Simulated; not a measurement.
# MgNiTe2: one candidate of a structure search, part 2 of 2

The task: take a trial cell of MgNiTe2 to zero force and stress.

DFT PBE, scalar-relativistic, plane waves, PAW. Earlier steps stand in the parts before.

### Step 4. Relaxation on the finer mesh

The end of the coarse run is made exact in the group found at a tolerance of 0.06 Å and reduced to its primitive cell. The moments had died out, so spin is switched off.

The input, input.yaml:

```yaml
crystal:
  lattice:
    - [4.0809307211, 0.0, 0.0]
    - [-2.0404653606, 3.5341896756, 0.0]
    - [0.0, 0.0, 6.2262223475]
  atoms:
    - { symbol: Mg, position: [0.0, 0.0, 0.0] }
    - { symbol: Ni, position: [0.0, 0.0, 0.5] }
    - { symbol: Te, position: [0.3333333333, 0.6666666667, 0.2852570535] }
    - { symbol: Te, position: [0.6666666667, 0.3333333333, 0.7147429465] }
basis:
  ecutwfc: 420
kpoints:
  mp_grid: { grid: [12, 12, 8] }
hamiltonian:
  xc: pbe
scf:
  occupations: { method: gaussian, width: 0.1 }
output:
  forces: true
  stress: true
  eigenvalues: true
  write_density: true
  write_potential: true
  elf: true
  volumetric_format: npy
relax:
  adjacent_minimum: "off"
  f_tol: 0.01
  max_steps: 80
  cell: { stress_tol: 0.05 }
```

Command:

```sh
> dft run input.yaml --threads 1 --pin off --max-ram 2560MiB --backend cpu --events-out ev --progress --plain --runs-dir out
```

The log of the run:

```text
Warning: RAYON_NUM_THREADS=1 ignored (pool sized by the plan → 1); use --threads N
Engine: dft, x86_64-unknown-linux-gnu
Pseudopotentials: kind: paw
Pseudopotential: Mg, paw, valence charge 10, recommended cutoff 420 eV (normal), Mg.paw
Pseudopotential: Ni, paw, valence charge 18, recommended cutoff 420 eV (normal), Ni.paw
Pseudopotential: Te, paw, valence charge 16, recommended cutoff 420 eV (normal), Te.paw
Functional definition: PBE
  parameter kappa = 0.804
  parameter beta = 0.06672455060314922
  exchange = pbe_x(kappa = kappa, mu = beta*pi^2/3)
  correlation = pbe_c(beta = beta)
Crystal: 4 atoms, lattice volume = 89.799 Å³
Basis set: ecut = 420 eV, 1749 PW (Γ), exchange–correlation on 60×60×90 points (8 copies of the dense FFT grid, shifted against one another)
Bands: 36, of which v1, the nominal top of the filled ones, is band 30 counted from 1 (29 counted from 0)
Symmetry: 12 space group operations
Space group: P-3m1 (ITA 164), of the structure as read, at distance tolerance 4.5e-5 Å
k-points: 131 of 1152
Non-local potential: Mg, projectors of the file, l = 0: 3, l = 1: 2, l = 2: 1
Non-local potential: Ni, projectors of the file, l = 0: 3, l = 1: 2, l = 2: 3, l = 3: 1
Non-local potential: Te, projectors of the file, l = 0: 2, l = 1: 2, l = 2: 2, l = 3: 2
PAW form: soft (Blöchl's): semilocal exchange-correlation on the pseudo side does not see the compensation charge
PAW one-centre angular grid: Mg, 110 points (default); XC on 64 Gauss nodes
PAW one-centre angular grid: Ni, 590 points (default); XC on 64 Gauss nodes
PAW one-centre angular grid: Te, 590 points (default); XC on 64 Gauss nodes
Initial density: superposition of atomic densities (neutral atoms: chi_scale 0, normalization atom), corrected by the library's trained network
Initial wavefunctions: pseudopotential atomic-orbital guess
Functional: x = pbe(κ = 0.804, μ = 0.2195149727645171), c = pbe(β = 0.06672455060314922)
SCF iter   1: F=—  HF=-21724.754034 eV  |F-HF|=—  |Δ(HF+E_count)|=         —  Δρ=4.41e-3  dr2=1.35e-2  ethr=1.77e-3  ⟨swp⟩=6.9  Hψ=19506  notcnv=0  defer=2
preconditioner: auto → Kerker (q_TF=auto, 2.551 Å⁻¹)  [metal: Δε(μ)=0.007 eV  Ē_g=7.699 eV  σ=0.100 eV  W_gap=0.04  n_scr=22 (ndim 8)  ℏωp=19.2 eV  f_vac=0.008  D(μ)=3.15/eV (n_scr^D=22)]
SCF iter   2: F=—  HF=-21724.752868 eV  |F-HF|=—  |Δ(HF+E_count)|=   1.17e-3  Δρ=1.85e-3  dr2=3.50e-3  ethr=2.25e-5  ⟨swp⟩=2.0  Hψ=7821  notcnv=0  defer=2
SCF iter   3: F=—  HF=-21724.752769 eV  |F-HF|=—  |Δ(HF+E_count)|=   9.89e-5  Δρ=3.65e-4  dr2=4.71e-4  ethr=5.83e-6  ⟨swp⟩=1.4  Hψ=4758  notcnv=0  defer=3
SCF iter   4: F=—  HF=-21724.752751 eV  |F-HF|=—  |Δ(HF+E_count)|=   1.77e-5  Δρ=1.91e-4  dr2=6.67e-5  ethr=7.86e-7  ⟨swp⟩=2.0  Hψ=5858  notcnv=0  defer=3
SCF iter   5: F=—  HF=-21724.752729 eV  |F-HF|=—  |Δ(HF+E_count)|=   2.19e-5  Δρ=5.26e-5  dr2=4.27e-6  ethr=1.11e-7  ⟨swp⟩=2.0  Hψ=5931  notcnv=0  defer=3
SCF iter   6: F=—  HF=-21724.752730 eV  |F-HF|=—  |Δ(HF+E_count)|=   4.40e-7  Δρ=2.42e-5  dr2=4.04e-7  ethr=7.12e-9  ⟨swp⟩=2.3  Hψ=7189  notcnv=0  defer=3
SCF iter   7: F=-21724.752730 eV  HF=-21724.752730 eV  |F-HF|=2.30e-8  |Δ(HF+E_count)|=   1.11e-7  Δρ=9.54e-6  dr2=6.25e-8  ethr=1.67e-10  ⟨swp⟩=13.3  Hψ=38890  notcnv=0
SCF 1 converged in 7 iterations: F = -21724.752730 eV  dr2 = 6.25e-8
relax step   1: F+E_penalty+E_count = -21724.75272969 eV  Δ(F+E_penalty+E_count) = +0.000e0 eV  max|allowed force component| = 2.423e-2 eV/Å  Δτ_max = 0.0000 Å  P = +0.452 GPa  Ω = 89.799 Å³  (7 SCF iters, dr2 threshold 1.00e-7 eV, accepted)
Crystal: 4 atoms, lattice volume = 90.720 Å³
Basis set: ecut = 420 eV, 1761 PW (Γ), exchange–correlation on 60×60×90 points (8 copies of the dense FFT grid, shifted against one another)
Initial density: handed on by an earlier stage of this run
Initial wavefunctions: those handed on with the density
iter 1 solved again at ethr=4.76e-6 eV; its pass at ethr=3.10e-3 eV (dr2=2.85e-3 eV) is discarded
SCF iter   1: F=—  HF=-21724.753799 eV  |F-HF|=—  |Δ(HF+E_count)|=         —  Δρ=1.57e-3  dr2=2.80e-3  ethr=4.76e-6  ⟨swp⟩=2.0  Hψ=22947  notcnv=0
preconditioner: auto → Kerker (q_TF=auto, 2.547 Å⁻¹)  [metal: Δε(μ)=0.004 eV  Ē_g=7.659 eV  σ=0.100 eV  W_gap=0.02  n_scr=22 (ndim 8)  ℏωp=19.1 eV  f_vac=0.008  D(μ)=3.22/eV (n_scr^D=22)]
SCF iter   2: F=—  HF=-21724.753561 eV  |F-HF|=—  |Δ(HF+E_count)|=   2.38e-4  Δρ=6.78e-4  dr2=7.35e-4  ethr=4.67e-6  ⟨swp⟩=1.0  Hψ=4716  notcnv=0
SCF iter   3: F=—  HF=-21724.753449 eV  |F-HF|=—  |Δ(HF+E_count)|=   1.12e-4  Δρ=1.97e-4  dr2=5.85e-5  ethr=1.23e-6  ⟨swp⟩=1.4  Hψ=4962  notcnv=0
SCF iter   4: F=—  HF=-21724.753430 eV  |F-HF|=—  |Δ(HF+E_count)|=   1.92e-5  Δρ=1.05e-4  dr2=9.50e-6  ethr=9.74e-8  ⟨swp⟩=2.0  Hψ=6579  notcnv=0
SCF iter   5: F=—  HF=-21724.753430 eV  |F-HF|=—  |Δ(HF+E_count)|=   1.36e-7  Δρ=2.03e-5  dr2=8.01e-7  ethr=1.58e-8  ⟨swp⟩=1.3  Hψ=4804  notcnv=0
SCF iter   6: F=-21724.753430 eV  HF=-21724.753430 eV  |F-HF|=4.52e-8  |Δ(HF+E_count)|=   1.16e-7  Δρ=9.61e-6  dr2=1.57e-7  ethr=6.67e-10  ⟨swp⟩=10.5  Hψ=37033  notcnv=0
SCF 2 converged in 6 iterations: F = -21724.753430 eV  dr2 = 1.57e-7
relax step   2: F+E_penalty+E_count = -21724.75343025 eV  Δ(F+E_penalty+E_count) = -7.006e-4 eV  max|allowed force component| = 1.732e-2 eV/Å  Δτ_max = 0.0037 Å  P = -0.223 GPa  Ω = 90.720 Å³  energy of the carried Pulay correction = -1.606e-4 eV  (6 SCF iters, dr2 threshold 4.00e-7 eV, accepted)
Crystal: 4 atoms, lattice volume = 90.475 Å³
iter 1 solved again at ethr=6.39e-7 eV; its pass at ethr=3.10e-3 eV (dr2=3.83e-4 eV) is discarded
SCF iter   1: F=—  HF=-21724.753852 eV  |F-HF|=—  |Δ(HF+E_count)|=         —  Δρ=6.20e-4  dr2=4.09e-4  ethr=6.39e-7  ⟨swp⟩=2.0  Hψ=21488  notcnv=0
preconditioner: auto → Kerker (q_TF=auto, 2.548 Å⁻¹)  [metal: Δε(μ)=0.012 eV  Ē_g=7.677 eV  σ=0.100 eV  W_gap=0.07  n_scr=22 (ndim 8)  ℏωp=19.1 eV  f_vac=0.007  D(μ)=3.18/eV (n_scr^D=22)]
SCF iter   2: F=—  HF=-21724.753826 eV  |F-HF|=—  |Δ(HF+E_count)|=   2.66e-5  Δρ=2.64e-4  dr2=1.08e-4  ethr=6.39e-7  ⟨swp⟩=1.0  Hψ=4716  notcnv=0
SCF iter   3: F=—  HF=-21724.753792 eV  |F-HF|=—  |Δ(HF+E_count)|=   3.42e-5  Δρ=8.42e-5  dr2=1.00e-5  ethr=1.79e-7  ⟨swp⟩=1.0  Hψ=4717  notcnv=0
SCF iter   4: F=—  HF=-21724.753791 eV  |F-HF|=—  |Δ(HF+E_count)|=   9.42e-7  Δρ=3.75e-5  dr2=9.31e-7  ethr=1.67e-8  ⟨swp⟩=2.0  Hψ=6624  notcnv=0
iter 5 did not close the SCF: its close was put off for the readings that it lacked (scf_convergence_deferred on its scf_iter line)
SCF iter   5: F=-21724.753791 eV  HF=-21724.753791 eV  |F-HF|=6.51e-9  |Δ(HF+E_count)|=   4.01e-8  Δρ=7.04e-6  dr2=7.57e-8  ethr=1.55e-9  ⟨swp⟩=2.0  Hψ=6981  notcnv=0
SCF iter   6: F=-21724.753791 eV  HF=-21724.753791 eV  |F-HF|=5.82e-11  |Δ(HF+E_count)|=   1.37e-8  Δρ=3.44e-6  dr2=1.73e-8  ethr=1.26e-10  ⟨swp⟩=6.8  Hψ=31987  notcnv=0
SCF 3 converged in 6 iterations: F = -21724.753791 eV  dr2 = 1.73e-8
relax step   3: F+E_penalty+E_count = -21724.75379073 eV  Δ(F+E_penalty+E_count) = -3.605e-4 eV  max|allowed force component| = 1.019e-2 eV/Å  Δτ_max = 0.0024 Å  P = -0.038 GPa  Ω = 90.475 Å³  energy of the carried Pulay correction = -1.180e-4 eV  (6 SCF iters, dr2 threshold 2.82e-7 eV, accepted)
[... 10 lines left out ...]
relax step   4: F+E_penalty+E_count = -21724.75394472 eV  Δ(F+E_penalty+E_count) = -1.540e-4 eV  max|allowed force component| = 1.734e-3 eV/Å  Δτ_max = 0.0023 Å  P = +0.040 GPa  Ω = 90.336 Å³  energy of the carried Pulay correction = -9.377e-5 eV  (6 SCF iters, dr2 threshold 3.17e-8 eV, accepted)
[... 10 lines left out ...]
relax step   5: F+E_penalty+E_count = -21724.75407339 eV  Δ(F+E_penalty+E_count) = -1.287e-4 eV  max|allowed force component| = 2.347e-3 eV/Å  Δτ_max = 0.0016 Å  P = +0.045 GPa  Ω = 90.309 Å³  energy of the carried Pulay correction = -8.920e-5 eV  (6 SCF iters, dr2 threshold 1.31e-8 eV, accepted)
[... 11 lines left out ...]
relax step   6: F+E_penalty+E_count = -21724.75408276 eV  Δ(F+E_penalty+E_count) = -9.374e-6 eV  max|allowed force component| = 1.342e-5 eV/Å  Δτ_max = 0.0007 Å  P = -0.000 GPa  Ω = 90.366 Å³  energy of the carried Pulay correction = -9.898e-5 eV  (6 SCF iters, dr2 threshold 7.06e-9 eV, accepted)
Initial wavefunctions: pseudopotential atomic-orbital guess (no wavefunctions were taken with the density)
iter 1 solved again at ethr=1.19e-7 eV; its pass at ethr=3.10e-3 eV (dr2=7.12e-5 eV) is discarded
SCF iter   1: F=—  HF=-21724.753822 eV  |F-HF|=—  |Δ(HF+E_count)|=         —  Δρ=1.97e-4  dr2=7.41e-7  ethr=1.19e-7  ⟨swp⟩=4.0  Hψ=32479  notcnv=0
SCF iter   2: F=—  HF=-21724.754088 eV  |F-HF|=—  |Δ(HF+E_count)|=   2.66e-4  Δρ=9.98e-5  dr2=1.99e-7  ethr=1.24e-9  ⟨swp⟩=2.0  Hψ=8142  notcnv=0
SCF iter   3: F=—  HF=-21724.754183 eV  |F-HF|=—  |Δ(HF+E_count)|=   9.55e-5  Δρ=1.91e-6  dr2=1.30e-9  ethr=3.31e-10  ⟨swp⟩=2.0  Hψ=5814  notcnv=0
SCF iter   4: F=—  HF=-21724.754183 eV  |F-HF|=—  |Δ(HF+E_count)|=   1.18e-8  Δρ=4.56e-7  dr2=1.36e-10  ethr=2.16e-12  ⟨swp⟩=2.0  Hψ=8058  notcnv=0
SCF iter   5: F=—  HF=-21724.754183 eV  |F-HF|=—  |Δ(HF+E_count)|=  7.57e-10  Δρ=1.81e-7  dr2=4.10e-11  ethr=1.00e-12  ⟨swp⟩=1.0  Hψ=4716  notcnv=0
SCF iter   6: F=-21724.754183 eV  HF=-21724.754183 eV  |F-HF|=1.09e-11  |Δ(HF+E_count)|=  1.82e-11  Δρ=9.47e-8  dr2=1.14e-11  ethr=1.00e-12  ⟨swp⟩=6.6  Hψ=23131  notcnv=0
SCF 7 converged in 6 iterations: F = -21724.754183 eV  dr2 = 1.14e-11
relax step   7: F+E_penalty+E_count = -21724.75418327 eV  Δ(F+E_penalty+E_count) = -1.005e-4 eV  max|allowed force component| = 1.913e-5 eV/Å  Δτ_max = 0.0000 Å  P = -0.001 GPa  Ω = 90.366 Å³  stress off target by 2.96e-3 GPa  SCF on the basis re-selected at this cell (its energy is not comparable with the rows above)  (6 SCF iters)
basis re-selected at this cell: Δ(F+E_penalty+E_count) = -1.005e-4 eV, ΔP = -0.001 GPa vs the last step (what re-selecting the basis moved, of the pressure what is left beyond the Pulay correction that the steps carried, after the strain that the cell walked since its last selection, with what the two solves' SCF thresholds leave and, on support functions, any second-order correction that the steps lacked; it is no measure of the basis error at this ecutwfc). This SCF's stress stands 2.96e-3 GPa from its target on what of the cell is left free (relax.cell.stress_tol is 5.00e-2 GPa) and its largest allowed force component is 1.91e-5 eV/Å (relax.f_tol is 1.00e-2 eV/Å): within both
SCF converged after 6 iterations
Free energy (F): -21724.754183 eV
Harris-Foulkes:  -21724.754183 eV  (|F-HF|=1.09e-11)
Internal energy: -21724.737971 eV  (E = F + TS)
E sigma→0 (E₀):  -21724.746077 eV
Entropy (-TS):   -0.016212 eV (-4.053 meV/atom)
Fermi energy:    10.792771 eV
--- Per-component energies (eV) ---
  E_band       = -1191.453259
  E_kinetic    = 721.560773
  E_local      = -8744.773357  (includes V_loc(G=0)·N_el)
  E_nonlocal   = 119.194475
  E_hartree    = 4197.829647
  E_xc         = -361.869606
  E_vxc        = -354.497818  (∫ρ·V_xc dr)
  E_paw        = -11255.241836  (= ΣΔE_a)
  E_vpaw       = -1328.596571  (= ΣTr[D̂ρ^β])
  E_aug_tail   = 0.000135  (compensation charges beyond the density's cutoff)
  E_ewald      = -6401.438201
  E_smearing   = -0.016212  (= −TS)
  E_closure    = -0.000000  (closes the sum)
  Σ components = -21724.754183   (vs F -21724.754183, Δ=0.00e0)
--- Forces (eV/Å), atoms counted from 1 ---
  atom   1  Mg    -0.00000000    -0.00000000     0.00000000
  atom   2  Ni     0.00000000     0.00000000     0.00000000
  atom   3  Te     0.00000000    -0.00000000    -0.00001913
  atom   4  Te    -0.00000000     0.00000000     0.00001913
  max |Σ_I F_I| component: 2.31e-18 eV/Å
--- Stress (GPa, compression-positive) ---
       -0.000544      -0.000000      -0.000000
       -0.000000      -0.000544      -0.000000
       -0.000000       0.000000      -0.002960
  P = ⅓ Tr σ = -0.0013 GPa (-0.013 kbar)
--- Band table (eV; the first three rows and the last of 131) ---
  k-point 0: bands = ["-92.1949", "-65.7356", "-52.6362", "-52.6362", "-52.5782", "-32.4937", "-32.4937", "-32.4816", "-26.2610", "-26.2610", "-26.2583", "-26.2583", "-26.2531", "-26.2531", "-26.2465", "-26.2465", "-26.2436", "-26.2424", "-2.2606", "-0.2793", "4.7511", "7.5541", "7.5541", "9.0920", "9.0920", "9.2450", "9.9323", "9.9323", "10.8463", "11.1574", "11.1574", "12.8888", "13.3675", "15.7384", "15.7384", "16.7874"]
  k-point 1: bands = ["-92.1949", "-65.7356", "-52.6362", "-52.6362", "-52.5782", "-32.4937", "-32.4937", "-32.4816", "-26.2610", "-26.2610", "-26.2584", "-26.2584", "-26.2530", "-26.2530", "-26.2465", "-26.2465", "-26.2437", "-26.2424", "-2.2221", "-0.3760", "4.9441", "7.5617", "7.5617", "9.0904", "9.0904", "9.2128", "9.9060", "9.9060", "10.4601", "11.1945", "11.1945", "13.1155", "13.4365", "15.6363", "15.6363", "16.7647"]
  k-point 2: bands = ["-92.1949", "-65.7356", "-52.6362", "-52.6362", "-52.5781", "-32.4937", "-32.4937", "-32.4816", "-26.2609", "-26.2609", "-26.2584", "-26.2584", "-26.2527", "-26.2527", "-26.2468", "-26.2468", "-26.2439", "-26.2422", "-2.1148", "-0.6132", "5.4701", "7.5803", "7.5803", "8.9897", "9.0867", "9.0867", "9.8070", "9.8451", "9.8451", "11.2827", "11.2827", "13.3907", "13.6790", "15.4330", "15.4330", "16.2484"]
  k-point 130: bands = ["-92.1949", "-65.7356", "-52.6363", "-52.6363", "-52.5781", "-32.4945", "-32.4945", "-32.4815", "-26.2595", "-26.2571", "-26.2571", "-26.2555", "-26.2553", "-26.2522", "-26.2522", "-26.2466", "-26.2402", "-26.2402", "-0.4018", "-0.4018", "5.3208", "5.7749", "5.7749", "6.2363", "8.3632", "8.3632", "9.0927", "9.3797", "9.3797", "11.2127", "11.2127", "14.3967", "14.4508", "14.4508", "15.2056", "16.9431"]
--- Relaxed structure (6 steps of the walk, 6 accepted, 1 SCFs on fresh bases) ---
  F+E_penalty+E_count = -21724.75418327 eV   max|allowed force component| = 1.913e-5 eV/Å   (the final SCF, on the basis selected at the relaxed cell)
  cell:  # Å, volume = 90.3656 Å³
    - [4.109663795381727, 2.9070766804163545e-11, -3.5417232088110814e-19]
    - [-2.0548318977160394, 3.5590732477992137, 8.854308022009201e-20]
    - [-5.403560535140838e-19, -1.559873564817657e-19, 6.178169646269106]
  atoms:
    - { symbol: Mg, position: [-1.4490950320319498e-34, -8.08898934011435e-35, 0.0] }
    - { symbol: Ni, position: [-8.425943506694157e-35, -3.009265538105056e-36, 0.5] }
    - { symbol: Te, position: [0.33333333333333337, 0.6666666666666669, 0.2843143232701861] }
    - { symbol: Te, position: [0.6666666666666665, 0.33333333333333337, 0.715685676729814] }
```

Run time: 5.5 min. Hardware: 1 thread of Intel Xeon at 2.50GHz (Skylake/Cascade Lake), shared host; peak memory 0.63 GiB.

Relaxation path:

| step | E - E(step 1) (eV/cell) | largest force component (eV/Å) | pressure (GPa) | volume (Å³) |
| --- | --- | --- | --- | --- |
| 1 | 0.0000 | 0.0242 | 0.45 | 89.80 |
| 2 | -0.0007 | 0.0173 | -0.22 | 90.72 |
| 3 | -0.0011 | 0.0102 | -0.04 | 90.47 |
| 4 | -0.0012 | 0.0017 | 0.04 | 90.34 |
| 5 | -0.0013 | 0.0023 | 0.04 | 90.31 |
| 6 | -0.0014 | 0.0000 | 0.00 | 90.37 |
| 7 | -0.0015 | 0.0000 | 0.00 | 90.37 |

Step 1 is the start. Step 7 repeats the geometry before it on a plane-wave basis chosen anew for that cell, so its energy need not be comparable with the rows above.

|  | before | after | change |
| --- | --- | --- | --- |
| a (Å) | 4.081 | 4.110 | +0.7 % |
| b (Å) | 4.081 | 4.110 | +0.7 % |
| c (Å) | 6.226 | 6.178 | -0.8 % |
| volume (Å³/atom) | 22.45 | 22.59 | +0.6 % |
| shortest distance (Å) | 2.709 | 2.721 | +0.5 % |
| space group (0.01 Å) | P-3m1 | P-3m1 | same |

The run keeps the 12 symmetry operations of the start, so it could not have lowered the symmetry.

Density in a lattice plane of the grid's cell (edges 4.11 and 6.18 Å, at 1.000 of the third edge), which holds Mg and Ni.

Ten even steps from '0' (0.08 e/Å³) to '9' (55.53 e/Å³):
```
2100000000000001
0000000000000000
0000000000000000
0000000000000000
0000000000000000
0000000000000000
0000000000000000
0000000000000000
4200000000000002
9510000000000015
4200000000000002
0000000000000000
0000000000000000
0000000000000000
0000000000000000
0000000000000000
0000000000000000
0000000000000000
2100000000000001
5300000000000003
```
Columns run along the first of these edges and rows up along the second, over one cell in 16 and 20 even steps from the bottom left corner. Atoms in the plane (fractional): Mg at (1.00, 0.00), Ni at (1.00, 0.50).

ELF in the same plane.

Ten even steps from ' ' (0.05) to '@' (0.71):
```
==++==    ::----------::    ==++
==--    ::==++++++++++==::    --
      ::++####%%%%%%####++::    
....--==**##%%%%%%%%%%##**==--::
::----==**##%%######%%##**==----
::::::--++##############++--::::
::....::==**##########**==::....
==--::..::==++******++==::..::--
##**--::..::----------::..::--**
@@##==::..::::::::::::::..::==##
##**--::..::----------::..::--**
==--::..::==++******++==::..::--
::....::==**##########**==::....
::::::--++##############++--::::
::----==**##%%######%%##**==----
..::--==**##%%%%%%%%%%##**==--..
      ::++####%%%%%%####++::    
==--    ::==++++++++++==::    --
==++==    ::----------::    ==++
..--++..  ..::::..::::..  ..++--
```
Columns run along the first of these edges and rows up along the second, over one cell in 16 and 20 even steps from the bottom left corner. Atoms in the plane (fractional): Mg at (1.00, 0.00), Ni at (1.00, 0.50).

Both are smooth fields of the valence electrons: close to the nuclei they are not physical.

Outside the cores ELF peaks at 0.73 on the Te–Mg line, 1.4 Å from Te; 0.62 on the Te–Ni line, 1.2 Å from Te.

### Step 5. Summary of results

The summary covers parts 1 to 2. Changes of volume or cell count from the first structure of part 1.

| quantity | value |
| --- | --- |
| symmetry at the end (tolerance 0.05 Å) | space group P-3m1 (No. 164) |
| conventional cell | a = 4.110 Å, b = 4.110 Å, c = 6.178 Å, α = 90.00°, β = 90.00°, γ = 120.00° |
| volume | 22.59 Å³/atom |
| energy over the elements | -0.33 eV/atom |
| gap on the mesh | none (metal) |

The space group P-3m1 (No. 164) is kept, and the volume per atom shrinks by 6.0 % from the first guess. It lies below the elements, which doesn't yet make it stable: competing phases were not computed in this session. No finished test with a distortion of lower symmetry is shown, so the end may be a saddle point. The runs treat Te without spin-orbit coupling. Some metallic runs here have no spin polarisation while others do, so their energies compare only roughly. Other magnetic orders were not searched.
